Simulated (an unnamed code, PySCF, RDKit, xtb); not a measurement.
# CH4AlFN+: from the formula to a structure, part 2 of 2

Only the formula CH4AlFN+ is given (charge +1). Aim: find the structure of lowest free energy at 298.15 K, then its properties.

xtb, the unnamed code and PySCF; isolated molecules. The steps go on from the part before.

## 11. c313a at CCSD(T)/def2-TZVP

Input file input.yaml:

```yaml
crystal:
  periodic: [false, false, false]
  atoms:
    - {symbol: C, position_ang: [-1.643007, 1.600698, -0.549004]}
    - {symbol: Al, position_ang: [-0.815130, 3.266823, 0.309256]}
    - {symbol: F, position_ang: [0.772091, 2.760719, 0.262397]}
    - {symbol: "N", position_ang: [-0.811637, 0.675652, -0.875089]}
    - {symbol: H, position_ang: [-1.092085, -0.203824, -1.309837]}
    - {symbol: H, position_ang: [0.188598, 0.801622, -0.701013]}
    - {symbol: H, position_ang: [-2.686436, 1.376983, -0.772823]}
    - {symbol: H, position_ang: [-1.522641, 4.544818, 0.811628]}
basis:
  gaussian: {orbitals: def2-TZVP}
total_charge: 1
correlation: {method: ccsd_t, frozen_orbitals: {C: 1, F: 1, Al: 5, "N": 1, H: 0}}
```

On the command line:

```sh
dft run input.yaml --threads 2 --pin off --max-ram 4350MiB --events-out events.jsonl --progress --plain --runs-dir runs
```

Standard output (excerpt; [...] marks lines left out):

```text
Warning: RAYON_NUM_THREADS=2 ignored (pool sized by the plan → 2); use --threads N
Functional definition: HF
  name "HF"
[...]
1029 factors; integrals over basis functions are off by at most 1.2e-3 eV
[...]
mean field -11862.03257902 eV, -435.9216569044 hartree, gradient 2.7e-6 eV, S^2 0.000000; 0 other end points of the search recorded, 0 dependent functions left out
8 core orbitals not correlated: weight in the atoms' cores, before any rotation towards them, 1.000 or more for the frozen orbitals, at most 0.000 for the correlated occupied ones
reference -11862.03257902 eV, -435.9216569044 hartree; 11, 11 occupied and 135, 135 virtual orbitals, 1029 factors
second order -18.04172115 eV of doubles, -0.00000000 eV of singles
cycle   1  -18.23504006 eV  change   -1.9e-1 eV  update   9.9e-2
[...]
cycle  10  -18.80240265 eV  change   -1.9e-5 eV  update   1.1e-5
perturbative correction -0.65733125 eV, -0.0241564778 hartree
Total energy: -11881.49231291 eV, -436.6367889349 hartree
```

It took 27 s on 2 threads of Arm Neoverse V1, shared host; peak memory 1.1 GiB.

## 12. Free energies and the winner

Energies in kcal/mol from c441a; G adds the thermal terms to the CCSD(T)/def2-TZVP energy. The columns left of the relaxed level are at the tight-binding geometries.

```tsv
label	SMILES	spin	GFN2-xTB	HF/STO-3G	r2SCAN-D4/def2-SVP	B3LYP-D3(BJ)/6-311G**	HF/def2-TZVP	MP2/def2-TZVP	CCSD(T)/def2-TZVP	G	share at equilibrium	T1
c441a	C=[NH+][AlH][F]	singlet	0.0	0.0	0.0	0.0	0.0	0.0	0.0	0.0	100.0 %	0.015
c313a	[NH2+]=[CH][AlH][F]	singlet	18.1	24.6	15.0	14.5	18.0	17.7	16.7	17.5	< 0.1 %	0.015
c340a	[NH2+]=[CH][AlH][F]	singlet	20.4	24.7	18.1	17.9	19.8	20.5	19.4	19.3	< 0.1 %	0.016
```

Lowest found: c441a, `C=[NH+][AlH][F]`, a singlet of point group Cs. Bond lengths: Al2–F3 1.643 Å, C1–N4 1.280 Å, Al2–N4 1.941 Å, C1–H5 1.088 Å, C1–H6 1.088 Å, N4–H7 1.023 Å, Al2–H8 1.543 Å. Angles: F3–Al2–N4 106.0°, C1–N4–Al2 127.0°, F3–Al2–H8 138.9°, N4–Al2–H8 115.2°, C1–N4–H7 115.2°, Al2–N4–H7 117.8°, N4–C1–H5 121.5°, N4–C1–H6 119.8°, H5–C1–H6 118.7°.

```xyz
8

C     0.1741    1.0709   -0.1913
Al   -2.0506    2.9274   -0.2099
F    -3.3562    2.8823   -1.2059
N    -0.9436    1.4150   -0.7128
H     0.7226    0.2009   -0.5453
H     0.5925    1.6561    0.6250
H    -1.2714    0.8161   -1.4745
H    -1.4986    3.7900    0.9444
```

## 13. Density, orbitals and dipole (PBE0/def2-TZVPD)

Input file input.yaml:

```yaml
crystal:
  periodic: [false, false, false]
  atoms:
    - {symbol: C, position_ang: [0.174078, 1.070918, -0.191324]}
    - {symbol: Al, position_ang: [-2.050646, 2.927379, -0.209907]}
    - {symbol: F, position_ang: [-3.356197, 2.882293, -1.205875]}
    - {symbol: "N", position_ang: [-0.943608, 1.415049, -0.712813]}
    - {symbol: H, position_ang: [0.722585, 0.200926, -0.545266]}
    - {symbol: H, position_ang: [0.592463, 1.656093, 0.624969]}
    - {symbol: H, position_ang: [-1.271415, 0.816146, -1.474491]}
    - {symbol: H, position_ang: [-1.498574, 3.790031, 0.944385]}
basis:
  gaussian: {orbitals: def2-TZVPD}
total_charge: 1
magnetization: {spin_polarized: false}
hamiltonian: {xc: {name: PBE0}}
output: {forces: true, orbitals: {seedname: orbitals}}
```

On the command line:

```sh
dft run input.yaml --threads 2 --pin off --max-ram 4350MiB --events-out events.jsonl --progress --plain --runs-dir runs
```

Standard output (excerpt; [...] marks lines left out):

```text
Warning: RAYON_NUM_THREADS=2 ignored (pool sized by the plan → 2); use --threads N
Functional definition: PBE0
  name "PBE0"
[...]
1048 factors; their error is unknown
[...]
mean field -11894.65002196 eV, -437.1203258235 hartree, gradient 1.2e-5 eV, S^2 0.000000; 0 other end points of the search recorded, 0 dependent functions left out
[...]
reference -11894.65005905 eV, -437.1203271868 hartree; 19, 19 occupied and 174, 174 virtual orbitals, 1048 factors
Total energy: -11894.65005905 eV, -437.1203271868 hartree
Atom 0 at     0.174078     1.070918    -0.191324 Å, force    -0.413860     0.141939    -0.180598 eV/Å
Atom 1 at    -2.050646     2.927379    -0.209907 Å, force    -0.475535    -0.269707    -0.582986 eV/Å
Atom 2 at    -3.356197     2.882293    -1.205875 Å, force     0.614218     0.011749     0.460221 eV/Å
Atom 3 at    -0.943608     1.415049    -0.712813 Å, force     0.216400    -0.002907     0.156697 eV/Å
Atom 4 at     0.722585     0.200926    -0.545266 Å, force    -0.003668    -0.017543    -0.018007 eV/Å
Atom 5 at     0.592463     1.656093     0.624969 Å, force    -0.003697     0.018227     0.013083 eV/Å
Atom 6 at    -1.271415     0.816146    -1.474491 Å, force     0.037850     0.046343     0.068225 eV/Å
Atom 7 at    -1.498574     3.790031     0.944385 Å, force     0.028291     0.071899     0.083365 eV/Å
Dipole moment:     1.035475    -0.538213     0.291348 e Å
```

It took 6.6 s on 2 threads of Arm Neoverse V1, shared host.

## 14. Frequencies after a tight-binding relaxation (GFN2-xTB)

Input file start.xyz:

```xyz
8
c441a
C      0.174078     1.070918    -0.191324
Al    -2.050646     2.927379    -0.209907
F     -3.356197     2.882293    -1.205875
N     -0.943608     1.415049    -0.712813
H      0.722585     0.200926    -0.545266
H      0.592463     1.656093     0.624969
H     -1.271415     0.816146    -1.474491
H     -1.498574     3.790031     0.944385
```

On the command line:

```sh
xtb start.xyz --gfn 2 --ohess tight --chrg 1
```

Standard output (excerpt; [...] marks lines left out):

```text
* xtb version 6.7.1
[...]
          :  # basis functions                  26          :
[...]
          :  # electrons                        22          :
[...]
          :  Hamiltonian                  GFN2-xTB          :
[...]
          :  net charge                          1          :
          :  unpaired electrons                  0          :
[...]
   *** convergence criteria satisfied after 13 iterations ***
[...]
   *** GEOMETRY OPTIMIZATION CONVERGED AFTER 6 ITERATIONS ***
[...]
   *** convergence criteria satisfied after 3 iterations ***
[...]
         ::                     SUMMARY                     ::
         :::::::::::::::::::::::::::::::::::::::::::::::::::::
         :: total energy             -12.533765846894 Eh    ::
         :: gradient norm              0.000490729029 Eh/a0 ::
         :: HOMO-LUMO gap              3.054333807217 eV    ::
         ::.................................................::
         :: SCC energy               -12.656414884036 Eh    ::
         :: -> isotropic ES            0.145488983607 Eh    ::
         :: -> anisotropic ES         -0.012541032678 Eh    ::
         :: -> anisotropic XC          0.004948141719 Eh    ::
         :: -> dispersion             -0.002539565922 Eh    ::
         :: repulsion energy           0.122649037143 Eh    ::
         :: add. restraining           0.000000000000 Eh    ::
         :: total charge               1.000000000000 e     ::
         :::::::::::::::::::::::::::::::::::::::::::::::::::::
[...]
        11        2.0000           -0.6482425             -17.6396 (HOMO)
        12                         -0.5359978             -14.5852 (LUMO)
[...]
     #   Z          covCN         q      C6AA      α(0)
     1   6          2.795     0.067    26.491     8.431
     2  13          2.370     0.545    97.821    20.784
     3   9          0.672    -0.151    10.760     3.872
     4   7          2.542    -0.103    23.285     7.166
     5   1          0.924     0.166     1.290     1.776
     6   1          0.925     0.169     1.270     1.763
     7   1          0.859     0.281     0.772     1.376
     8   1          0.890     0.026     2.647     2.546
[...]
          | TOTAL ENERGY              -12.533765846893 Eh   |
          | TOTAL ENTHALPY            -12.477371234256 Eh   |
          | TOTAL FREE ENERGY         -12.514180136879 Eh   |
          | GRADIENT NORM               0.000490771239 Eh/α |
[...]
```

## 15. Electronic excitations (TD-PBE0/def2-SVPD)

An in-house driver calls PySCF's response routines at TD-PBE0/def2-SVPD; it has no typed input.

Standard output:

```text
coarse grid: 7344 points
cycle   1  E = -436.6933291669  dE =  4.072e-01  |g| = 5.753e-01  |ddm| = 3.317e+00
cycle   2  E = -436.5644231440  dE =  1.289e-01  |g| = 1.067e+00  |ddm| = 1.278e+00
cycle   3  E = -436.7613513360  dE = -1.969e-01  |g| = 4.322e-02  |ddm| = 7.224e-01
cycle   4  E = -436.7616675216  dE = -3.162e-04  |g| = 2.374e-02  |ddm| = 9.155e-02
cycle   5  E = -436.7617612142  dE = -9.369e-05  |g| = 1.242e-02  |ddm| = 2.756e-02
cycle   6  E = -436.7617967120  dE = -3.550e-05  |g| = 1.934e-03  |ddm| = 1.265e-02
cycle   7  E = -436.7617975435  dE = -8.315e-07  |g| = 4.259e-04  |ddm| = 2.400e-03
final grid: 67184 points
cycle   8  E = -436.8169664751  dE = -1.528e-05  |g| = 4.564e-03  |ddm| = 3.111e-02
cycle   9  E = -436.8169635045  dE =  2.971e-06  |g| = 6.038e-03  |ddm| = 8.607e-03
cycle  10  E = -436.8169711056  dE = -7.601e-06  |g| = 1.086e-03  |ddm| = 4.817e-03
cycle  11  E = -436.8169713781  dE = -2.725e-07  |g| = 1.643e-04  |ddm| = 1.072e-03
cycle  12  E = -436.8169713838  dE = -5.687e-09  |g| = 5.501e-05  |ddm| = 2.020e-04
cycle  13  E = -436.8169713842  dE = -4.276e-10  |g| = 2.178e-05  |ddm| = 4.744e-05
converged SCF energy = -436.8169713842

Static polarisability (au): isotropic 36.884, principal 28.144 36.826 45.682

Singlet excitations
state   eV       nm        f      main configurations
  1   5.7057    217.3   0.00267   H->L 0.94
  2   6.8836    180.1   0.00264   H-3->L 0.62, H-1->L 0.29
  3   7.3530    168.6   0.00007   H-1->L 0.69, H-3->L 0.28
  4   7.4691    166.0   0.02114   H-2->L 0.98
  5   8.0240    154.5   0.07667   H->L+1 0.97
  6   8.6710    143.0   0.00309   H-5->L 0.90
  7   8.7286    142.0   0.21129   H-4->L 0.69, H->L+2 0.22
  8   8.9983    137.8   0.23132   H->L+2 0.52, H-4->L 0.21, H->L+3 0.11

Triplet excitations (Tamm-Dancoff, eV): 5.3286 5.3740 6.2834
```

The roots found:

```tsv
excited state	energy (eV)	strength
1	5.706	0.0027
2	6.884	0.0026
3	7.353	0.0001
4	7.469	0.0211
5	8.024	0.0767
6	8.671	0.0031
7	8.729	0.2113
8	8.998	0.2313
```

## 16. NMR shieldings (GIAO PBE0/pcSseg-1)

An in-house driver calls PySCF's response routines at GIAO PBE0/pcSseg-1; it has no typed input.

Standard output:

```text
coarse grid: 7344 points
cycle   1  E = -436.9011985238  dE =  4.378e-01  |g| = 6.214e-01  |ddm| = 2.441e+00
cycle   2  E = -436.7579759249  dE =  1.432e-01  |g| = 1.157e+00  |ddm| = 1.066e+00
cycle   3  E = -436.9735474449  dE = -2.156e-01  |g| = 4.484e-02  |ddm| = 6.656e-01
cycle   4  E = -436.9738381710  dE = -2.907e-04  |g| = 2.560e-02  |ddm| = 5.349e-02
cycle   5  E = -436.9739245570  dE = -8.639e-05  |g| = 1.369e-02  |ddm| = 1.855e-02
cycle   6  E = -436.9739661415  dE = -4.158e-05  |g| = 1.626e-03  |ddm| = 8.803e-03
cycle   7  E = -436.9739666040  dE = -4.625e-07  |g| = 6.296e-04  |ddm| = 1.299e-03
final grid: 67184 points
cycle   8  E = -437.0000663368  dE = -2.185e-05  |g| = 4.521e-03  |ddm| = 1.170e-02
cycle   9  E = -437.0000636386  dE =  2.698e-06  |g| = 5.920e-03  |ddm| = 6.002e-03
cycle  10  E = -437.0000707176  dE = -7.079e-06  |g| = 1.101e-03  |ddm| = 3.463e-03
cycle  11  E = -437.0000709860  dE = -2.684e-07  |g| = 2.176e-04  |ddm| = 7.281e-04
cycle  12  E = -437.0000709963  dE = -1.030e-08  |g| = 3.586e-05  |ddm| = 1.337e-04
cycle  13  E = -437.0000709964  dE = -1.010e-10  |g| = 2.503e-05  |ddm| = 2.842e-05
converged SCF energy = -437.0000709964

GIAO shielding tensors (ppm)
atom      isotropic    diamagn.    paramagn.     s11        s22        s33       span
  0 C      -18.368     254.022    -272.390   -120.938    -86.546    152.379    273.316
  1 Al     447.579     790.457    -342.878    364.954    383.864    593.919    228.965
  2 F      319.682     464.228    -144.546    203.092    336.435    419.520    216.428
  3 N        0.594     323.112    -322.517   -180.386    -47.408    229.577    409.962
  4 H       22.397      29.730      -7.334     19.611     22.138     25.441      5.830
  5 H       22.643      28.766      -6.123     18.829     22.628     26.470      7.641
  6 H       21.833      31.544      -9.711     19.905     20.959     24.636      4.731
  7 H       26.183      25.386       0.798     22.769     23.941     31.839      9.071
```

Isotropic shieldings (absolute, not shifts):

```tsv
atoms	shielding (ppm)
C1	-18.4
Al2	447.6
F3	319.7
N4	0.6
H5	22.40
H6	22.64
H7	21.83
H8	26.18
```

## 17. One electron fewer at the same geometry (PBE0/def2-TZVPD)

Input file input.yaml:

```yaml
crystal:
  periodic: [false, false, false]
  atoms:
    - {symbol: C, position_ang: [0.174078, 1.070918, -0.191324]}
    - {symbol: Al, position_ang: [-2.050646, 2.927379, -0.209907]}
    - {symbol: F, position_ang: [-3.356197, 2.882293, -1.205875]}
    - {symbol: N, position_ang: [-0.943608, 1.415049, -0.712813]}
    - {symbol: H, position_ang: [0.722585, 0.200926, -0.545266]}
    - {symbol: H, position_ang: [0.592463, 1.656093, 0.624969]}
    - {symbol: H, position_ang: [-1.271415, 0.816146, -1.474491]}
    - {symbol: H, position_ang: [-1.498574, 3.790031, 0.944385]}
basis:
  gaussian:
    orbitals: def2-TZVPD
magnetization:
  spin_polarized: true
  initial_magnetization: 1
hamiltonian:
  xc: {name: PBE0}
total_charge: 2
```

On the command line:

```sh
dft run input.yaml --threads 2 --pin off --max-ram 4350MiB --events-out events.jsonl --progress --plain --runs-dir runs
```

Standard output:

```text
Warning: RAYON_NUM_THREADS=2 ignored (pool sized by the plan → 2); use --threads N
[... 2 set-up lines as earlier in the session ...]
  parameter a = 0.25
  parameter kappa = 0.804
  parameter beta = 0.06672455060314922
  exchange = (1 - a)*pbe_x(kappa = kappa, mu = beta*pi^2/3) + a*exact_x
  correlation = pbe_c(beta = beta)
1048 factors; their error is unknown
mean field evaluation 1: about -11848.6029 eV, gradient 9.1e1 eV
mean field evaluation 2: about -11601.3686 eV, gradient 2.0e2 eV
mean field evaluation 4: about -11874.1313 eV, gradient 2.8e1 eV
mean field evaluation 8: about -11876.9995 eV, gradient 6.9e-1 eV
mean field evaluation 16: about -11877.0163 eV, gradient 2.6e-3 eV
mean field evaluation 32: about -11876.7688 eV, gradient 3.6e0 eV
mean field -11877.01631399 eV, -436.4722990083 hartree, gradient 2.2e-5 eV, S^2 0.762533; 4 other end points of the search recorded, 0 dependent functions left out
reference -11877.01634761 eV, -436.4723002438 hartree; 19, 18 occupied and 174, 175 virtual orbitals, 1048 factors
Total energy: -11877.01634761 eV, -436.4723002438 hartree
```

Wall time 14 s (2 threads of Arm Neoverse V1, shared host).

Difference from the parent: 17.63 eV.

## 18. One electron more at the same geometry (PBE0/def2-TZVPD)

Edit input.yaml of step 17 so:

```diff
@@ -1 +1,3 @@
+basis:
+  gaussian: {orbitals: def2-TZVPD}
 crystal:
@@ -11,10 +13,4 @@
     - {symbol: H, position_ang: [-1.498574, 3.790031, 0.944385]}
-basis:
-  gaussian:
-    orbitals: def2-TZVPD
-magnetization:
-  spin_polarized: true
-  initial_magnetization: 1
-hamiltonian:
-  xc: {name: PBE0}
-total_charge: 2
+hamiltonian: {xc: pbe0}
+scf: {lower_state_search: off}
+magnetization: {spin_polarized: true, initial_magnetization: 1}
```

On the command line:

```sh
dft run input.yaml --threads 2 --pin off --max-ram 4350MiB --events-out events.jsonl --progress --plain --runs-dir runs
```

Standard output (excerpt; [...] marks lines left out):

```text
Warning: RAYON_NUM_THREADS=2 ignored (pool sized by the plan → 2); use --threads N
[... 2 set-up lines as earlier in the session ...]
[...]
1048 factors; their error is unknown
[...]
mean field -11900.46915501 eV, -437.3341750188 hartree, gradient 3.8e-6 eV, S^2 0.756710; 0 other end points of the search recorded, 0 dependent functions left out
reference -11900.46919576 eV, -437.3341765166 hartree; 20, 19 occupied and 173, 174 virtual orbitals, 1048 factors
Total energy: -11900.46919576 eV, -437.3341765166 hartree
Checks for a lower state left out: stability, starts, cluster_reference, orbital_swaps, neighbouring_geometries, increment
```

Run time: 6.3 s. Hardware: 2 threads of Arm Neoverse V1, shared host.

Parent less the species with the added electron: 5.82 eV.

## 19. The triplet at the same geometry (PBE0/def2-TZVPD)

Input file input.yaml:

```yaml
crystal:
  periodic: [false, false, false]
  atoms:
    - {symbol: C, position_ang: [0.174078, 1.070918, -0.191324]}
    - {symbol: Al, position_ang: [-2.050646, 2.927379, -0.209907]}
    - {symbol: F, position_ang: [-3.356197, 2.882293, -1.205875]}
    - {symbol: "N", position_ang: [-0.943608, 1.415049, -0.712813]}
    - {symbol: H, position_ang: [0.722585, 0.200926, -0.545266]}
    - {symbol: H, position_ang: [0.592463, 1.656093, 0.624969]}
    - {symbol: H, position_ang: [-1.271415, 0.816146, -1.474491]}
    - {symbol: H, position_ang: [-1.498574, 3.790031, 0.944385]}
basis:
  gaussian:
    orbitals: def2-TZVPD
magnetization:
  spin_polarized: true
  initial_magnetization: 2
hamiltonian:
  xc: pbe0
total_charge: 1
```

On the command line:

```sh
dft run input.yaml --threads 2 --pin off --max-ram 4350MiB --events-out events.jsonl --progress --plain --runs-dir runs
```

Standard output (excerpt; [...] marks lines left out):

```text
Warning: RAYON_NUM_THREADS=2 ignored (pool sized by the plan → 2); use --threads N
[... 7 set-up lines as earlier in the session ...]
1048 factors; their error is unknown
mean field evaluation 1: about -11864.8978 eV, gradient 7.6e1 eV
mean field evaluation 2: about -11713.6398 eV, gradient 1.7e2 eV
mean field evaluation 4: about -11875.3949 eV, gradient 4.4e1 eV
mean field evaluation 8: about -11889.2552 eV, gradient 2.0e0 eV
mean field evaluation 16: about -11889.3053 eV, gradient 2.7e-3 eV
mean field evaluation 32: about -11889.3053 eV, gradient 7.4e-5 eV
mean field -11889.30534159 eV, -436.9239124430 hartree, gradient 6.7e-6 eV, S^2 2.008279; 2 other end points of the search recorded, 0 dependent functions left out
reference -11889.30537912 eV, -436.9239138220 hartree; 20, 18 occupied and 173, 175 virtual orbitals, 1048 factors
Total energy: -11889.30537912 eV, -436.9239138220 hartree
```

It took 20 s on 2 threads of Arm Neoverse V1, shared host; peak memory 0.66 GiB.

It lies 5.34 eV above the singlet.

## 20. Stability of the closed-shell solution (PBE0/def2-SVP)

Input file input.py:

```python
from pyscf import gto, dft

mol = gto.M(
    atom='''
C      0.174078     1.070918    -0.191324
Al    -2.050646     2.927379    -0.209907
F     -3.356197     2.882293    -1.205875
N     -0.943608     1.415049    -0.712813
H      0.722585     0.200926    -0.545266
H      0.592463     1.656093     0.624969
H     -1.271415     0.816146    -1.474491
H     -1.498574     3.790031     0.944385
''',
    verbose=3,
    charge=1,
    basis='def2-svp',
    max_memory=3100,
    spin=0,
)

mf = dft.RKS(mol, xc='pbe0')
mf = mf.density_fit(auxbasis='def2-universal-jkfit')
mf.grids.level = 3
mf.max_cycle = 100
mf.kernel()
if not mf.converged:
    mf = mf.newton().run(mf.mo_coeff, mf.mo_occ)

etot = mf.e_tot
print(f'total energy: {etot:.8f} hartree')
mo_i, mo_e, stable_i, stable_e = mf.stability(internal=True, external=True, return_status=True)
print('stable: internal', stable_i, 'external', stable_e)
```

On the command line:

```sh
OMP_NUM_THREADS=2 python input.py
```

Standard output:

```text
converged SCF energy = -436.801020265767
total energy: -436.80102027 hartree
<class 'pyscf.df.df_jk.DFRKS'> wavefunction is stable in the internal stability analysis
<class 'pyscf.df.df_jk.DFRKS'> wavefunction is stable in the real -> complex stability analysis
<class 'pyscf.df.df_jk.DFRKS'> wavefunction is stable in the RHF/RKS -> UHF/UKS stability analysis
stable: internal True external True
```

## 21. Outcome

What follows sums up all 2 parts.

| quantity | value |
| --- | --- |
| lowest structure found | C=[NH+][AlH][F], singlet, Cs |
| next finalist | [NH2+]=[CH][AlH][F], singlet, 17.5 kcal/mol higher in G |
| share at equilibrium, among the finalists | 100.0 % |
| funnel | 56 starts, 34 minima at GFN2-xTB, 9 screening runs, 2 rescued, 4 relaxed, 3 ranked |
| harmonic wavenumbers, lowest and highest (B3LYP-D3(BJ)/6-311G**) | 98 and 3464 cm⁻¹ |
| rotational constants, same geometry | 0.666, 0.1023, 0.08866 cm⁻¹ |
| HOMO energy (PBE0/def2-TZVPD) | -15.11 eV |
| LUMO energy (PBE0/def2-TZVPD) | -8.01 eV |
| HOMO–LUMO gap (PBE0/def2-TZVPD) | 7.10 eV |
| lowest excitation (TD-PBE0/def2-SVPD) | 5.71 eV (f = 0.003) |
| strongest of the states computed, same level | 9.00 eV (f = 0.231) |
| lowest triplet excitation, same level, Tamm-Dancoff | 5.33 eV |
| vertical ionisation energy | 17.63 eV |
| vertical recombination energy (electron added) | 5.82 eV |
| vertical triplet less singlet | +5.34 eV |

The search ends on `C=[NH+][AlH][F]`. Among the finalists first place is clear (17.5 kcal/mol); structures outside the list aren't covered. GFN2-xTB, HF/STO-3G, r2SCAN-D4/def2-SVP, B3LYP-D3(BJ)/6-311G**, HF/def2-TZVP and MP2/def2-TZVP already put its bonding pattern lowest among the structures in one piece. One minimum inside the window was never screened. Lowest found is not proven lowest: the search is finite, and each finalist counts with one conformer. Patterns outside the rules of the enumeration were met only by chance.
